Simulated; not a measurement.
# ScBSbP3: a trial structure relaxed, part 2 of 4

Aim: relax a trial structure of ScBSbP3 and see where it ends.

DFT PBE, scalar-relativistic, plane waves, PAW. The steps go on from the part before.

## (4) Spin check on a coarse mesh

The input, input.yaml:

```yaml
crystal:
  lattice:
    - [4.219962861, 0.0, 0.0]
    - [0.0, 4.6410043703, 0.0]
    - [0.0, 0.0, 6.8765192941]
  atoms:
    - { symbol: Sc, position: [0.0, 0.0, 0.0], spin: 1.0 }
    - { symbol: B, position: [0.0, 0.0, 0.5] }
    - { symbol: Sb, position: [0.5, 0.0, 0.5] }
    - { symbol: P, position: [0.5, 0.5, 0.6783145374] }
    - { symbol: P, position: [0.5, 0.5, 0.3216854626] }
    - { symbol: P, position: [0.5, 0.5, 0.0] }
basis:
  ecutwfc: 420
kpoints:
  mp_grid: { grid: [4, 4, 4] }
hamiltonian:
  xc: pbe
scf:
  occupations: { method: gaussian, width: 0.1 }
  lower_state_search: "off"
output:
  forces: true
  stress: true
  eigenvalues: true
  populations: true
magnetization:
  spin_polarized: true
```

Launch:

```
$ dft run input.yaml --threads 1 --pin off --max-ram 2560MiB --backend cpu --events-out ev --progress --plain --runs-dir out
```

The log of the run (excerpt; [...] marks lines left out):

```text
[...]
SCF converged after 20 iterations
Magnetization: -0.0000 μB (22.0000 up, 22.0000 down)
Absolute magnetization: 0.0000 μB (∫|ρ↑−ρ↓|, with the PAW one-centre terms)
Spin contamination: 0.0000 ħ² per cell (⟨S²⟩ above its minimum at these occupations)
[...]
        0.000000      -0.042911       0.000000
        0.000000       0.000000       0.062012
  P = ⅓ Tr σ = 0.0008 GPa (0.008 kbar)
--- Band table (eV; the first three rows and the last of 54) ---
[...]
--- Löwdin populations: 6 sites ---
  site symbol       q [e]    m [muB]
     0     Sc     10.0651    -0.0000
     1      B      3.7433    -0.0000
     2     Sb     14.0750     0.0000
     3      P      5.1577    -0.0000
     4      P      5.1577    -0.0000
     5      P      5.3861     0.0000
  spilling = 0.009436 (of n_electrons = 44.000000)
```

Wall time 57 s (1 thread of Intel Xeon at 2.50GHz (Skylake/Cascade Lake), shared host); peak memory 0.53 GiB.

By site:

```
atom  Löwdin electrons
 Sc1             10.07
  B2              3.74
 Sb3             14.07
  P4              5.16
  P5              5.16
  P6              5.39
```

The Löwdin counts miss 0.42 of the 44 electrons, which the atomic orbitals do not span, so they are no charges.

The same cell is solved with trial moments on Sc. The largest site moment that stays is 0.00 μB and the cell's total 0.00 μB. The workflow keeps spin only above 0.25 μB on a site, so the next run goes without spin.

(Continued in part 3 of 4.)
